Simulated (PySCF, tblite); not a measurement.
**C₂H₁₄SeSi₄: geometry, infrared bands and NMR shifts**

Aim: predict the infrared bands and NMR shifts of C₂H₁₄SeSi₄ (`C[SiH2][Se][Si@@H]([SiH3])C[SiH3]`).

Programs: tblite 0.8.0 and PySCF 2.14.0, with density-fitted response routines of our own. Each step states its level of theory. These are calculated values for one molecule in the gas phase, unless marked as measured. Atoms count from 0, in the outputs and in this text.

**1. The molecule as given**

21 atoms, charge 0, multiplicity 1; geometry from: force field or distance geometry start.

Bonds of the start (Å): C0–Si1 1.88, Si1–Se2 2.28, Se2–Si3 2.30, Si3–Si4 2.24, Si3–C5 1.87, C5–Si6 1.87, C0–H7 1.12, C0–H8 1.11, C0–H9 1.10, Si1–H10 1.46, Si1–H11 1.47, Si3–H12 1.45, Si4–H13 1.46, Si4–H14 1.48, Si4–H15 1.47, C5–H16 1.11, C5–H17 1.10, Si6–H18 1.47, Si6–H19 1.48, Si6–H20 1.48.

**2. Geometry optimisation with GFN2-xTB**

What the job is given:

```
{"job": {"kind": "relax", "xc": "GFN2-xTB", "basis": "xTB"}, "charge": 0, "multiplicity": 1}
C      4.011400     0.012900     0.212200
Si     2.250400     0.263800    -0.403300
Se     0.899000    -1.266000     0.620200
Si    -0.860500    -0.676800    -0.744200
Si    -2.569800    -2.073900    -0.347600
C     -1.402400     1.089400    -0.466500
Si    -1.735400     1.423500     1.341100
H      4.040900     0.161900     1.317200
H      4.674500     0.752600    -0.273900
H      4.337100    -1.011400    -0.033900
H      2.211900     0.070000    -1.853000
H      1.809300     1.616300    -0.052700
H     -0.455400    -0.838100    -2.129100
H     -2.956600    -1.990300     1.056700
H     -3.708200    -1.680100    -1.203500
H     -2.159300    -3.447000    -0.656200
H     -0.598600     1.778300    -0.811900
H     -2.321200     1.277200    -1.048800
H     -2.796800     0.526500     1.832500
H     -0.504400     1.206400     2.132600
H     -2.174800     2.821500     1.511800
```

Started as:

```
OMP_NUM_THREADS=1 python probes_run.py task.json out
```

One launch serves the whole session: the jobs run in the order shown.

The program printed:

```text
step      E/eV     max force
  0    -585.99274    1.127
  1    -586.06834    0.550
  2    -586.10750    0.465
  3    -586.12976    0.403
  4    -586.15864    0.349
  5    -586.17868    0.302
  6    -586.19727    0.365
  7    -586.21145    0.284
  8    -586.22307    0.251
  9    -586.23243    0.168
 10    -586.24009    0.195
 11    -586.24548    0.162
 12    -586.24969    0.139
 13    -586.25329    0.129
 14    -586.25639    0.131
 15    -586.25937    0.140
 16    -586.26246    0.160
 17    -586.26574    0.186
 18    -586.26897    0.161
 19    -586.27155    0.108
 20    -586.27354    0.114
 21    -586.27553    0.128
 22    -586.27793    0.136
 23    -586.28052    0.132
 24    -586.28246    0.096
 25    -586.28345    0.081
 26    -586.28416    0.098
 27    -586.28521    0.114
 28    -586.28668    0.125
 29    -586.28826    0.112
 30    -586.28931    0.062
 31    -586.28986    0.054
 32    -586.29028    0.048
 33    -586.29076    0.059
 34    -586.29126    0.047
 35    -586.29169    0.050
 36    -586.29202    0.044
 37    -586.29227    0.048
 38    -586.29244    0.032
 39    -586.29258    0.034
 40    -586.29274    0.043
 41    -586.29296    0.050
 42    -586.29321    0.056
 43    -586.29343    0.035
 44    -586.29361    0.026
 45    -586.29381    0.033
 46    -586.29413    0.066
 47    -586.29457    0.081
 48    -586.29496    0.057
 49    -586.29521    0.028
 50    -586.29538    0.031
 51    -586.29560    0.049
 52    -586.29589    0.059
 53    -586.29615    0.039
 54    -586.29631    0.032
 55    -586.29645    0.035
 56    -586.29666    0.050
 57    -586.29699    0.065
 58    -586.29737    0.054
 59    -586.29766    0.033
 60    -586.29788    0.032
 61    -586.29813    0.046
 62    -586.29846    0.061
 63    -586.29877    0.050
 64    -586.29896    0.024
 65    -586.29905    0.023
 66    -586.29913    0.020
 67    -586.29923    0.029
 68    -586.29936    0.032
 69    -586.29946    0.026
 70    -586.29952    0.014
 71    -586.29956    0.013
 72    -586.29959    0.013
 73    -586.29963    0.018
 74    -586.29967    0.019
 75    -586.29971    0.014
 76    -586.29974    0.014
 77    -586.29976    0.011
 78    -586.29977    0.009
```

Hardware: 1 thread of Arm Neoverse V2, shared host.

Step by step: (not every step is listed)

```tsv
step	energy from step 0 (eV)	largest force (eV/Å)
0	0.0000	1.1269
1	-0.0756	0.5496
2	-0.1148	0.4654
3	-0.1370	0.4028
4	-0.1659	0.3494
5	-0.1859	0.3022
6	-0.2045	0.3651
7	-0.2187	0.2841
8	-0.2303	0.2510
14	-0.2636	0.1314
20	-0.2808	0.1142
26	-0.2914	0.0981
32	-0.2975	0.0478
38	-0.2997	0.0324
44	-0.3009	0.0265
50	-0.3026	0.0307
56	-0.3039	0.0501
62	-0.3057	0.0608
68	-0.3066	0.0322
73	-0.3069	0.0177
74	-0.3069	0.0188
75	-0.3070	0.0143
76	-0.3070	0.0142
77	-0.3070	0.0107
78	-0.3070	0.0093
```

Close pairs (by a distance rule), those that changed most:

```tsv
bond	before (Å)	after (Å)	change (Å)
Si3–Si4	2.243	2.323	+0.080
Si3–C5	1.868	1.909	+0.040
C5–Si6	1.868	1.905	+0.037
C0–H7	1.115	1.087	-0.029
Se2–Si3	2.303	2.331	+0.028
Si3–H12	1.452	1.476	+0.024
C5–H16	1.114	1.091	-0.023
C0–H8	1.106	1.085	-0.021
```

The next job starts from the end point, and lists it.

**3. Infrared spectrum with GFN2-xTB**

What the job is given:

```
{"job": {"kind": "ir", "xc": "GFN2-xTB", "basis": "xTB"}, "charge": 0, "multiplicity": 1}
C      4.087856    -0.060125     0.276385
Si     2.396723     0.381834    -0.444206
Se     0.943117    -1.216506     0.279993
Si    -1.010823    -0.678379    -0.872285
Si    -2.605713    -2.262598    -0.287460
C     -1.477447     1.129148    -0.475084
Si    -1.770303     1.545946     1.360688
H      4.067828    -0.017158     1.362020
H      4.849907     0.627803    -0.075883
H      4.380926    -1.067122    -0.008326
H      2.387001     0.354502    -1.907465
H      1.917612     1.678974     0.036886
H     -0.569418    -0.703797    -2.280872
H     -2.919408    -2.255194     1.141945
H     -3.847055    -1.968139    -1.010517
H     -2.211162    -3.624042    -0.649537
H     -0.695400     1.786632    -0.857680
H     -2.379350     1.369619    -1.037997
H     -2.880253     0.731414     1.860305
H     -0.556402     1.296791     2.134863
H     -2.117157     2.967339     1.453758
```

The program printed:

```text
mode    cm-1     km/mol
  1      13.3      0.27
  2      19.6      1.38
  3      26.7      0.06
  4      43.0      0.40
  5      59.7      0.21
  6      86.8      1.51
  7      91.3      1.08
  8     105.7      1.12
  9     112.3      0.35
 10     143.5      1.24
 11     152.0      1.79
 12     225.0      6.94
 13     294.4     71.02
 14     355.6     33.69
 15     432.6     16.43
 16     442.1     45.95
 17     452.2      1.21
 18     453.8     18.48
 19     490.1     18.22
 20     520.0     35.38
 21     563.1      3.73
 22     575.5    151.64
 23     616.4    135.94
 24     660.9    336.62
 25     694.5    339.61
 26     700.8    294.61
 27     757.2    165.72
 28     770.3    235.68
 29     776.9     63.79
 30     780.9    304.43
 31     788.8    239.85
 32     796.3    161.81
 33     796.8    317.46
 34     804.9    238.77
 35     811.6     70.02
 36     827.8     94.94
 37     833.0    252.89
 38    1010.2      1.53
 39    1122.6     55.47
 40    1363.9     16.90
 41    1446.3      0.91
 42    1473.7      0.62
 43    1474.4      0.17
 44    2120.2    223.09
 45    2229.3    258.21
 46    2238.5    247.65
 47    2243.2    503.09
 48    2250.1    175.03
 49    2250.9    136.90
 50    2259.4    299.29
 51    2262.0    285.61
 52    2285.3    239.19
 53    2963.8     36.97
 54    2977.2     20.59
 55    3032.4     18.42
 56    3034.8     19.23
 57    3043.8     26.79
```

Which atoms move in the most intense modes:

```tsv
cm⁻¹	km/mol	atoms
661	336.6	H11 45 %, H10 40 %
694	339.6	C5 28 %, H17 24 %, H16 17 %, H19 11 %
701	294.6	C5 29 %, H12 20 %, Si3 17 %, H18 13 %
781	304.4	H11 25 %, H10 25 %, H18 10 %, Si1 10 %
797	317.5	H20 22 %, H19 19 %, Si6 12 %, H18 11 %
2243	503.1	H20 85 %
2259	299.3	H13 50 %, H15 26 %, H18 17 %
2262	285.6	H15 67 %, H18 17 %, H13 12 %
```

**4. Nuclear shieldings: PBE0/pcSseg-1**

The job, as its differences from that of step 3:

```diff
@@ -1,2 +1,2 @@
-{"job": {"kind": "ir", "xc": "GFN2-xTB", "basis": "xTB"}, "charge": 0, "multiplicity": 1}
+{"job": {"kind": "nmr", "xc": "PBE0", "basis": "pcSseg-1"}, "charge": 0, "multiplicity": 1}
 C      4.087856    -0.060125     0.276385
```

Level: GIAO PBE0/pcSseg-1 NMR shielding, non-relativistic, gas phase.

The program printed:

```text
coarse grid: 77952 points
cycle   1  E = -3642.9729647819  dE = -9.681e-01  |g| = 7.701e-01  |ddm| = 4.170e+00
cycle   2  E = -3642.9645530861  dE =  8.412e-03  |g| = 5.679e-01  |ddm| = 8.769e-01
cycle   3  E = -3643.0266818415  dE = -6.213e-02  |g| = 1.626e-01  |ddm| = 5.910e-01
cycle   4  E = -3643.0336093935  dE = -6.928e-03  |g| = 2.777e-02  |ddm| = 1.621e-01
cycle   5  E = -3643.0337452725  dE = -1.359e-04  |g| = 8.375e-03  |ddm| = 3.723e-02
cycle   6  E = -3643.0337656674  dE = -2.039e-05  |g| = 1.763e-03  |ddm| = 1.185e-02
cycle   7  E = -3643.0337662519  dE = -5.846e-07  |g| = 4.359e-04  |ddm| = 2.414e-03
final grid: 158408 points
cycle   8  E = -3643.0337764865  dE = -5.964e-08  |g| = 5.636e-04  |ddm| = 2.472e-03
cycle   9  E = -3643.0337764175  dE =  6.901e-08  |g| = 7.461e-04  |ddm| = 1.756e-03
cycle  10  E = -3643.0337765823  dE = -1.648e-07  |g| = 4.639e-05  |ddm| = 9.990e-04
cycle  11  E = -3643.0337765830  dE = -7.067e-10  |g| = 1.136e-05  |ddm| = 7.266e-05
converged SCF energy = -3643.0337765830

GIAO shielding tensors (ppm)
atom      isotropic    diamagn.    paramagn.     s11        s22        s33       span
  0 C      190.753     253.078     -62.325    185.283    188.070    198.908     13.625
  1 Si     379.044     882.493    -503.449    336.421    380.829    419.883     83.462
  2 Se    2326.207    3007.411    -681.204   2137.833   2292.317   2548.471    410.638
  3 Si     369.185     881.940    -512.755    313.044    391.995    402.516     89.472
  4 Si     462.948     880.693    -417.744    449.701    460.537    478.607     28.906
  5 C      192.615     259.808     -67.193    185.837    189.505    202.503     16.667
  6 Si     428.449     880.859    -452.410    409.111    412.278    463.957     54.846
  7 H       31.127      30.913       0.214     25.963     29.713     37.706     11.742
  8 H       31.280      27.160       4.120     26.057     27.497     40.285     14.228
  9 H       31.122      29.677       1.445     25.835     29.826     37.704     11.869
 10 H       26.729      31.273      -4.544     22.141     25.344     32.703     10.562
 11 H       26.738      32.369      -5.632     21.210     27.159     31.844     10.633
 12 H       26.009      30.961      -4.952     21.815     24.489     31.722      9.906
 13 H       28.028      29.725      -1.697     24.367     26.907     32.809      8.442
 14 H       28.180      28.882      -0.701     24.312     25.793     34.436     10.124
 15 H       28.205      29.049      -0.844     24.109     26.317     34.190     10.082
 16 H       31.168      34.982      -3.813     25.714     29.983     37.808     12.094
 17 H       31.809      31.444       0.364     26.305     28.544     40.576     14.271
 18 H       27.893      30.273      -2.380     23.665     27.049     32.966      9.301
 19 H       27.373      30.783      -3.410     22.540     28.901     30.677      8.137
 20 H       27.761      29.232      -1.471     24.089     24.946     34.248     10.159
```

Wall time 77 s (1 thread of Arm Neoverse V2, shared host); peak memory 1.2 GiB.

The references, computed at this level on geometries of the same kind, shield at (ppm): ¹H TMS 31.72, ¹³C TMS 186.9, ²⁹Si TMS 349.2, ⁷⁷Se Me2Se 1758. Their shielding less the atom's gives the shift. The references are single molecules in the gas phase. Atoms listed in one row are averaged.

```tsv
atoms	environment	σ (ppm)	δ (ppm)
C0	methyl carbon bonded to Si	190.8	-3.8
C5	sp3 CH2 bonded to 2 Si	192.6	-5.7
H12	hydrogen on a silicon bonded to C, Se, Si	26.01	5.71
H10	hydrogen on a silicon bonded to C, Se	26.73	4.99
H11	hydrogen on a silicon bonded to C, Se	26.74	4.98
H18, H19, H20	hydrogen on a silicon bonded to C	27.68	4.04
H13, H14, H15	hydrogen on a silicon bonded to Si	28.14	3.58
H16	hydrogen on an sp3 CH2 bonded to 2 Si	31.17	0.55
H7, H8, H9	hydrogen on a methyl carbon bonded to Si	31.18	0.54
H17	hydrogen on an sp3 CH2 bonded to 2 Si	31.81	-0.09
Si3	silicon bonded to C, Se, Si, H	369.2	-20.0
Si1	silicon bonded to C, Se, 2 H	379.0	-29.9
Si6	silicon bonded to C, 3 H	428.4	-79.3
Si4	silicon bonded to Si, 3 H	462.9	-113.8
Se2	selenium bonded to 2 Si	2326	-568
```

Charges from the same density, by scheme (e):

```tsv
atoms	Mulliken	IAO	Hirshfeld	ESP fit
C0	-0.62	-0.71	-0.21	-0.61
Si1	0.64	0.66	0.31	0.55
Se2	-0.62	-0.38	-0.15	-0.37
Si3	0.41	0.49	0.24	0.19
Si4	0.25	0.30	0.22	0.33
C5	-0.84	-0.81	-0.25	-0.34
Si6	0.51	0.60	0.30	0.40
```

Mayer bond orders: C0–Si1 0.97, Si1–Se2 0.92, Se2–Si3 0.93, Si3–Si4 0.91, Si3–C5 0.90, C5–Si6 0.91.

Orbitals, density, ELF and potential are computed afterwards from the orbital file.

Frontier orbitals at PBE0/pcSseg-1, with the share of their density that lies nearest to each atom:

```tsv
orbital	energy (eV)	lies on
HOMO	-6.65	Se2 79 %
LUMO	-0.51	Si3 23 %; Se2 16 %; H14 10 %
```

ELF in a plane through or near 6 of the atoms.

Values, 10 rows by 14 columns:
```
0.00 0.00 0.00 0.00 0.00 0.00 0.00 0.00 0.00 0.00 0.00 0.00 0.00 0.00
0.00 0.00 0.00 0.00 0.00 0.00 0.00 0.01 0.76 0.40 0.00 0.00 0.00 0.00
0.00 0.00 0.00 0.00 0.00 0.00 0.00 0.11 1.00 0.94 0.03 0.00 0.00 0.00
0.00 0.00 0.00 0.00 0.19 0.64 0.01 0.67 0.68 0.54 0.59 0.00 0.00 0.00
0.00 0.00 0.33 0.12 0.21 0.62 0.03 0.05 0.49 0.43 0.31 0.00 0.00 0.00
0.00 0.05 0.87 0.49 0.84 0.68 0.51 0.66 0.27 0.18 0.11 0.02 0.00 0.00
0.00 0.00 0.42 1.00 0.06 0.62 0.32 0.66 0.69 0.44 0.19 0.58 0.01 0.00
0.00 0.00 0.00 0.19 0.00 0.45 0.73 0.18 0.18 0.99 0.64 0.07 0.00 0.00
0.00 0.00 0.00 0.00 0.00 0.00 0.00 0.00 0.26 1.00 0.78 0.00 0.00 0.00
0.00 0.00 0.00 0.00 0.00 0.00 0.00 0.00 0.00 0.00 0.00 0.00 0.00 0.00
```
The map spans 15.0 Å across and 12.2 Å up, centred on the molecule. Atoms in the plane (x, y in Å): C0 (-4.0, -0.4), Se2 (-0.8, -1.1), Si4 (2.9, -1.9), Si6 (1.6, 2.1), H9 (-4.2, -1.5), H15 (2.6, -3.3).

On the surface of density 0.002 e/bohr³ the electrostatic potential runs from -0.92 V near Se2 to 1.10 V near H17.

**5. Results**

| quantity | value |
| --- | --- |
| strongest single infrared mode (GFN2-xTB) | 2243 cm⁻¹, 503 km/mol |
| zero-point energy (GFN2-xTB) | 86.0 kcal/mol |
| ¹³C shifts against TMS (PBE0/pcSseg-1) | -3.8, -5.7 ppm |
| ¹H shifts against TMS (PBE0/pcSseg-1, means over atoms taken as alike) | 5.71, 4.99, 4.98, 4.04, 3.58, 0.55, 0.54, -0.09 ppm |
| ²⁹Si shifts against TMS (PBE0/pcSseg-1) | -20.0, -29.9, -79.3, -113.8 ppm |
| ⁷⁷Se shifts against Me2Se (PBE0/pcSseg-1) | -568 ppm |
| surface potential, least and greatest | -0.92 V and 1.10 V |

The optimisation took 78 steps and gained 0.307 eV; among the close pairs (by a distance rule), Si3–Si4 changed most, from 2.243 to 2.323 Å. No mode is imaginary among the 57: a minimum at this level. The strongest single mode, at 2243 cm⁻¹, moves mainly H20. Unscaled tight-binding wavenumbers are off by several per cent, some by more. Its intensities can rank the bands wrongly. At PBE0/pcSseg-1: Shielding is most anisotropic at Se2 (span 411 ppm, paramagnetic term -681 ppm). By nearest atom (PBE0/pcSseg-1), the HOMO sits on Se2 79 % and the LUMO on Si3 23 %; Se2 16 %. Spin-orbit coupling is left out, which matters for shieldings and couplings at and beside the heavy atoms.
